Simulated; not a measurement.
**H₂ on a two-dimensional sheet of GaP of the honeycomb type: a line through a two-coordinate scan**

Aim: follow the energy of H₂ on a two-dimensional sheet of GaP of the honeycomb type (8 atoms of substrate and one adsorbate in a 2 × 2 cell) along one coordinate, distance H9-H10, with the other held at height of the H2 axis above the plane of Ga1 = 1.73 Å.

Method: DFT PBE+D3(BJ), scalar-relativistic, plane waves, PAW.

21 further runs of the same task are left out: 1 that didn't finish, 20 set aside as unsound or not needed.

**1. The system as given**

It takes space group Cm (No. 8, monoclinic). The conventional cell has a = 13.445 Å, b = 7.762 Å, c = 18.397 Å, α = 90.00°, β = 90.00°, γ = 90.00°. Around Ga (site symmetry 1) lie 3 P at 2.28 Å. Ga (site symmetry m) is surrounded by 3 P at 2.28 Å. Around Ga (site symmetry m) lie 3 P at 2.28 Å and 1 H at 2.54 Å. P (site symmetry 1) is surrounded by 3 Ga at 2.28 Å. P (site symmetry m) is surrounded by 3 Ga at 2.28 Å. H (site symmetry m) has 1 H at 0.75 Å as nearest neighbours.

As a file:

```cif
data_structure
_symmetry_space_group_name_H-M 'Cm'
_symmetry_Int_Tables_number 8
_cell_length_a 13.4449
_cell_length_b 7.7624
_cell_length_c 18.3968
_cell_angle_alpha 90.000
_cell_angle_beta 90.000
_cell_angle_gamma 90.000
_cell_volume 1919.98
loop_
_atom_site_label
_atom_site_type_symbol
_atom_site_symmetry_multiplicity
_atom_site_Wyckoff_symbol
_atom_site_fract_x
_atom_site_fract_y
_atom_site_fract_z
_atom_site_occupancy
Ga1 Ga 4 b 0.91667 0.25000 0.23900 1
Ga2 Ga 2 a 0.66667 0.50000 0.23900 1
Ga3 Ga 2 a 0.16667 0.50000 0.23900 1
P1 P 4 b 0.08333 0.25000 0.21743 1
P2 P 2 a 0.83333 0.50000 0.21743 1
P3 P 2 a 0.33333 0.50000 0.21743 1
H1 H 2 a 0.97211 0.50000 0.33304 1
H2 H 2 a 0.02789 0.50000 0.33304 1
```

This is the geometry of the first run shown, built on a cell relaxed beforehand with the same method.

**2. The scan**

Atoms count from 1 in the order of the input.

H2 lies flat over one site of a rigid substrate while its bond length and height are varied.

The axes are (1) distance H9-H10: 8 values from 0.650 to 2.650 Å; (2) height of the H2 axis above the plane of Ga1: 9 values from 0.45 to 3.60 Å.

Nothing else is relaxed. Points are written as (first, second).

**3. The run at (0.750 Å, 1.73 Å)**

The cell repeats along c, and a dipole correction in the vacuum removes the field between the copies.

Input file input.yaml:

```yaml
crystal:
  lattice:
    - [7.7624158695, 0.0, 0.0]
    - [-3.8812079347, 6.7224493377, 0.0]
    - [0.0, 0.0, 18.3968054313]
  atoms:
    - { symbol: Ga, position: [0.1666666667, 0.3333333333, 0.2389983113] }
    - { symbol: Ga, position: [0.1666666667, 0.8333333333, 0.2389983113] }
    - { symbol: Ga, position: [0.6666666667, 0.3333333333, 0.2389983113] }
    - { symbol: Ga, position: [0.6666666667, 0.8333333333, 0.2389983113] }
    - { symbol: P, position: [0.3333333333, 0.1666666667, 0.2174290539] }
    - { symbol: P, position: [0.3333333333, 0.6666666667, 0.2174290539] }
    - { symbol: P, position: [0.8333333333, 0.1666666667, 0.2174290539] }
    - { symbol: P, position: [0.8333333333, 0.6666666667, 0.2174290539] }
    - { symbol: H, position: [0.4721083804, 0.5278916196, 0.3330363771] }
    - { symbol: H, position: [0.5278916196, 0.4721083804, 0.3330363771] }
basis:
  ecutwfc: 420
kpoints:
  mp_grid: { grid: [6, 6, 1] }
hamiltonian:
  xc: pbe
  pseudopotentials: { kind: paw, paw: { folder: soft_1 } }
  dispersion: d3bj
scf:
  occupations: { method: gaussian, width: 0.05 }
output:
  forces: true
  eigenvalues: true
efield:
  axis: 3
  dipole_correction: true
  ramp_width: 0.04
```

Started as:

```sh
$ dft run input.yaml --threads 1 --pin off --max-ram 3072MiB --backend cpu --events-out ev --progress --plain --runs-dir out
```

Log:

```text
Warning: RAYON_NUM_THREADS=1 ignored (pool sized by the plan → 1); use --threads N
Engine: dft, aarch64-unknown-linux-gnu
Pseudopotentials: kind: paw
Pseudopotential: Ga, paw, valence charge 13, recommended cutoff 420 eV (normal), <dir>
Pseudopotential: P, paw, valence charge 5, recommended cutoff 420 eV (normal), <dir>
Pseudopotential: H, paw, valence charge 1, recommended cutoff 420 eV (normal), <dir>
Functional definition: PBE
  parameter kappa = 0.804
  parameter beta = 0.06672455060314922
  exchange = pbe_x(kappa = kappa, mu = beta*pi^2/3)
  correlation = pbe_c(beta = beta)
Crystal: 10 atoms, lattice volume = 959.990 Å³
Basis set: ecut = 420 eV, 18751 PW (Γ), exchange–correlation on 108×108×250 points (8 copies of the dense FFT grid, shifted against one another)
Bands: 47, of which v1, the nominal top of the filled ones, is band 37 counted from 1 (36 counted from 0)
Symmetry: 2 space group operations
Space group: Cm (ITA 8), of the structure as read, at distance tolerance 9.9e-5 Å
k-points: 13 of 36 (time reversal used)
Non-local potential: Ga, projectors of the file, l = 0: 2, l = 1: 2, l = 2: 3, l = 3: 1
Non-local potential: P, projectors of the file, l = 0: 2, l = 1: 2, l = 2: 1
Non-local potential: H, projectors of the file, l = 0: 2, l = 1: 1
PAW form: soft (Blöchl's): semilocal exchange-correlation on the pseudo side does not see the compensation charge
PAW one-centre angular grid: Ga, 590 points (default); XC on 64 Gauss nodes
PAW one-centre angular grid: P, 110 points (default); XC on 64 Gauss nodes
PAW one-centre angular grid: H, 110 points (default); XC on 64 Gauss nodes
Initial wavefunctions: pseudopotential atomic-orbital guess
Functional: x = pbe(κ = 0.804, μ = 0.2195149727645171), c = pbe(β = 0.06672455060314922)
SCF iter   1: F=—  HF=-18189.736265 eV  |F-HF|=—  |Δ(HF+E_count)|=         —  Δρ=2.52e-2  dr2=8.18e0  ethr=3.10e-3  p=0.000 e·Å  D=9.44e-7 V/Å  ΔV_dip=-0.00 eV  dr2_dipole=1.25e-1  V_vac-E_F(+/−)=6.07/6.07 eV  ⟨swp⟩=12.5  Hψ=3552  notcnv=0
efield: sawtooth ramp at fractional position 0.7552 (placed from the atoms, in the widest stretch of the axis that holds none; the zero of the levels goes with the place), width 0.0400; the density the first Hamiltonian is built on has a dipole p = 0.000 e·Å; the dipole correction subtracts the counter field D = 9.44e-7 V/Å, which shifts the + side's vacuum level by -0.00 eV against the − side's; the planar-averaged density in the ramp window peaks in size at 2.8e-6 e/Å³
preconditioner: auto → Resta (q_TF=auto, 1.780 Å⁻¹)  ε∞=1.6  [insulator: Δε(μ)=2.069 eV  Ē_g=13.216 eV  σ=0.050 eV  W_gap=1.00  n_scr=94 (ndim 8)  ℏωp=10.3 eV  f_vac=0.709  D(μ)=0.00/eV (n_scr^D=0)  ε∞_Penn≈1.6  vacuum switching on, ρ_ref=1.3e-2 e/Å³]
SCF iter   2: F=—  HF=-18187.656003 eV  |F-HF|=—  |Δ(HF+E_count)|=    2.08e0  Δρ=1.15e-2  dr2=1.36e0  ethr=3.10e-3  p=0.393 e·Å  D=7.40e-2 V/Å  ΔV_dip=-1.36 eV  dr2_dipole=8.70e-2  V_vac-E_F(+/−)=4.26/5.62 eV  ⟨swp⟩=3.2  Hψ=1353  notcnv=0  defer=51
SCF iter   3: F=—  HF=-18187.427181 eV  |F-HF|=—  |Δ(HF+E_count)|=   2.29e-1  Δρ=4.97e-3  dr2=4.14e-1  ethr=1.84e-3  p=0.073 e·Å  D=1.38e-2 V/Å  ΔV_dip=-0.25 eV  dr2_dipole=4.62e-2  V_vac-E_F(+/−)=4.64/4.90 eV  ⟨swp⟩=4.1  Hψ=1329  notcnv=0  defer=51
SCF iter   4: F=—  HF=-18187.342833 eV  |F-HF|=—  |Δ(HF+E_count)|=   8.43e-2  Δρ=1.38e-3  dr2=1.87e-2  ethr=5.59e-4  p=0.255 e·Å  D=4.80e-2 V/Å  ΔV_dip=-0.88 eV  dr2_dipole=8.73e-4  V_vac-E_F(+/−)=4.10/4.99 eV  ⟨swp⟩=3.3  Hψ=1053  notcnv=0  defer=47
SCF iter   5: F=—  HF=-18187.343604 eV  |F-HF|=—  |Δ(HF+E_count)|=   7.71e-4  Δρ=5.09e-4  dr2=1.59e-3  ethr=2.52e-5  p=0.237 e·Å  D=4.47e-2 V/Å  ΔV_dip=-0.82 eV  dr2_dipole=3.45e-5  V_vac-E_F(+/−)=4.08/4.90 eV  ⟨swp⟩=3.0  Hψ=1182  notcnv=0  defer=47
SCF iter   6: F=—  HF=-18187.343702 eV  |F-HF|=—  |Δ(HF+E_count)|=   9.79e-5  Δρ=1.30e-4  dr2=1.42e-4  ethr=2.15e-6  p=0.244 e·Å  D=4.60e-2 V/Å  ΔV_dip=-0.85 eV  dr2_dipole=7.61e-7  V_vac-E_F(+/−)=4.06/4.90 eV  ⟨swp⟩=2.0  Hψ=1045  notcnv=0  defer=47
SCF iter   7: F=—  HF=-18187.343756 eV  |F-HF|=—  |Δ(HF+E_count)|=   5.42e-5  Δρ=3.15e-5  dr2=8.34e-6  ethr=1.91e-7  p=0.244 e·Å  D=4.59e-2 V/Å  ΔV_dip=-0.84 eV  dr2_dipole=6.51e-8  V_vac-E_F(+/−)=4.05/4.90 eV  ⟨swp⟩=2.0  Hψ=1045  notcnv=0  defer=47
SCF iter   8: F=—  HF=-18187.343700 eV  |F-HF|=—  |Δ(HF+E_count)|=   5.63e-5  Δρ=1.40e-5  dr2=2.75e-6  ethr=1.13e-8  p=0.244 e·Å  D=4.60e-2 V/Å  ΔV_dip=-0.85 eV  dr2_dipole=1.22e-9  V_vac-E_F(+/−)=4.05/4.90 eV  ⟨swp⟩=2.0  Hψ=1092  notcnv=0  defer=47
SCF iter   9: F=—  HF=-18187.343700 eV  |F-HF|=—  |Δ(HF+E_count)|=   4.66e-7  Δρ=4.01e-6  dr2=1.79e-7  ethr=3.72e-9  p=0.244 e·Å  D=4.60e-2 V/Å  ΔV_dip=-0.85 eV  dr2_dipole=6.24e-9  V_vac-E_F(+/−)=4.05/4.90 eV  ⟨swp⟩=2.0  Hψ=1045  notcnv=0  defer=47
SCF iter  10: F=-18187.343700 eV  HF=-18187.343700 eV  |F-HF|=1.60e-9  |Δ(HF+E_count)|=   1.41e-7  Δρ=1.04e-6  dr2=1.32e-8  ethr=1.35e-10  p=0.244 e·Å  D=4.60e-2 V/Å  ΔV_dip=-0.85 eV  dr2_dipole=7.00e-11  V_vac-E_F(+/−)=4.05/4.90 eV  ⟨swp⟩=19.2  Hψ=3467  notcnv=0
SCF 1 converged in 10 iterations: F = -18187.343700 eV  dr2 = 1.32e-8
SCF converged after 10 iterations
Free energy (F): -18187.343700 eV
Harris-Foulkes:  -18187.343700 eV  (|F-HF|=1.60e-9)
Internal energy: -18187.343700 eV  (E = F + TS)
E sigma→0 (E₀):  -18187.343700 eV
Fermi energy:    -2.365168 eV
Dipole field:    D = 0.045967 V/Å  (p = 0.243867 e·Å, saw-weighted, corrected)
Work function:   Φ+ = 4.0528 eV   Φ− = 4.8984 eV
Levels:          The Fermi level and band energies are counted from a zero that moves with the ramp; work functions are not
--- Per-component energies (eV) ---
  E_band       = -966.355414
  E_kinetic    = 742.908122
  E_local      = -29497.072514  (includes V_loc(G=0)·N_el)
  E_nonlocal   = -243.763639
  E_hartree    = 15082.286069
  E_xc         = -558.811293
  E_vxc        = -485.008381  (∫ρ·V_xc dr)
  E_paw        = -10194.501428  (= ΣΔE_a)
  E_vpaw       = -1650.472289  (= ΣTr[D̂ρ^β])
  E_aug_tail   = -0.002871  (compensation charges beyond the density's cutoff)
  E_efield     = 0.005605  (sawtooth field / dipole correction)
  E_vefield    = 2.484439  (∫n·V_field dr)
  E_ewald      = 6482.751554
  E_disp       = -1.143305  (pairwise vdW)
  E_smearing   = -0.000000  (= −TS)
  E_closure    = 0.000000  (closes the sum)
  Σ components = -18187.343700   (vs F -18187.343700, Δ=0.00e0)
--- Forces (eV/Å), atoms counted from 1 ---
  atom   1  Ga    -0.06848112    -0.08740518    -0.09917752
  atom   2  Ga    -0.04563424     0.02634694    -0.05703330
  atom   3  Ga     0.09448623    -0.05455165    -0.11924155
  atom   4  Ga     0.04145455     0.10300898    -0.09917752
  atom   5  P      0.00871382    -0.11635938    -0.09484848
  atom   6  P     -0.04640802     0.02679368    -0.04629682
  atom   7  P     -0.00589619     0.00340417    -0.00730626
  atom   8  P      0.10512709     0.05063330    -0.09484848
  atom   9  H     -0.19078693     0.11015089     0.29872073
  atom  10  H      0.10742033    -0.06201916     0.31921299
  max |Σ_I F_I| component: 4.48e-6 eV/Å
--- Band table (eV; the first three rows and the last of 13) ---
  k-point 0: bands = ["-17.7442", "-17.7140", "-17.7109", "-17.7099", "-17.6267", "-17.6233", "-17.6191", "-17.6150", "-17.6123", "-17.5906", "-17.5860", "-17.5858", "-17.5685", "-17.5676", "-17.5625", "-17.5500", "-17.5464", "-17.5247", "-17.5172", "-17.5150", "-14.2897", "-12.5736", "-12.5549", "-12.5345", "-9.9312", "-9.4152", "-9.4111", "-8.5515", "-5.2515", "-5.1634", "-5.1378", "-5.1240", "-3.7883", "-3.6919", "-3.6664", "-3.6653", "-3.6276", "-1.4612", "-1.2761", "-1.2193", "-1.1614", "-0.5891", "-0.5723", "-0.2447", "0.8875", "1.5321", "1.6125"]
  k-point 1: bands = ["-17.7403", "-17.7130", "-17.7076", "-17.7071", "-17.6281", "-17.6251", "-17.6200", "-17.6160", "-17.6105", "-17.5917", "-17.5872", "-17.5861", "-17.5680", "-17.5669", "-17.5620", "-17.5508", "-17.5458", "-17.5269", "-17.5193", "-17.5175", "-14.2179", "-12.7722", "-12.5743", "-12.5688", "-9.7801", "-9.3082", "-9.1472", "-8.5190", "-5.4709", "-5.4563", "-5.1964", "-5.0698", "-4.3425", "-3.8865", "-3.8096", "-3.7465", "-3.6272", "-1.1153", "-1.0484", "-0.9668", "-0.8790", "-0.3166", "-0.1652", "0.0062", "0.9355", "1.5442", "1.8328"]
  k-point 2: bands = ["-17.7307", "-17.7141", "-17.6996", "-17.6990", "-17.6316", "-17.6299", "-17.6225", "-17.6186", "-17.6051", "-17.5940", "-17.5895", "-17.5869", "-17.5665", "-17.5654", "-17.5607", "-17.5532", "-17.5431", "-17.5320", "-17.5244", "-17.5224", "-14.0052", "-13.2169", "-12.6080", "-12.6052", "-9.5000", "-9.0722", "-8.8076", "-8.0750", "-6.0210", "-5.9766", "-5.7593", "-4.8738", "-4.8548", "-4.2276", "-4.1473", "-3.7714", "-3.6048", "-0.8795", "-0.7581", "-0.7207", "-0.3458", "0.2558", "0.7729", "0.9601", "1.1813", "1.8632", "2.2102"]
  k-point 12: bands = ["-17.7266", "-17.7129", "-17.6972", "-17.6931", "-17.6353", "-17.6299", "-17.6241", "-17.6193", "-17.6062", "-17.5946", "-17.5903", "-17.5861", "-17.5678", "-17.5648", "-17.5572", "-17.5503", "-17.5471", "-17.5354", "-17.5293", "-17.5219", "-13.6847", "-13.6364", "-12.6451", "-12.5995", "-9.3435", "-8.9358", "-8.7956", "-7.0541", "-6.9978", "-6.2808", "-6.1461", "-4.8074", "-4.5421", "-4.5125", "-4.4537", "-3.7161", "-3.6140", "-0.7801", "-0.6910", "-0.4634", "-0.4415", "0.5768", "0.9398", "1.9975", "2.0311", "2.0476", "2.1249"]
```

Run time: 60 s. Hardware: 1 thread of Arm Neoverse V2, shared host; peak memory 0.98 GiB.

From the log: gap on the mesh 1.81 eV; ionisation potential 4.96 eV (top face), 5.80 eV (bottom face); electron affinity 3.15 eV (top face), 3.99 eV (bottom face); dipole along +c 0.244 e·Å per cell.

(Continued in part 2 of 3.)
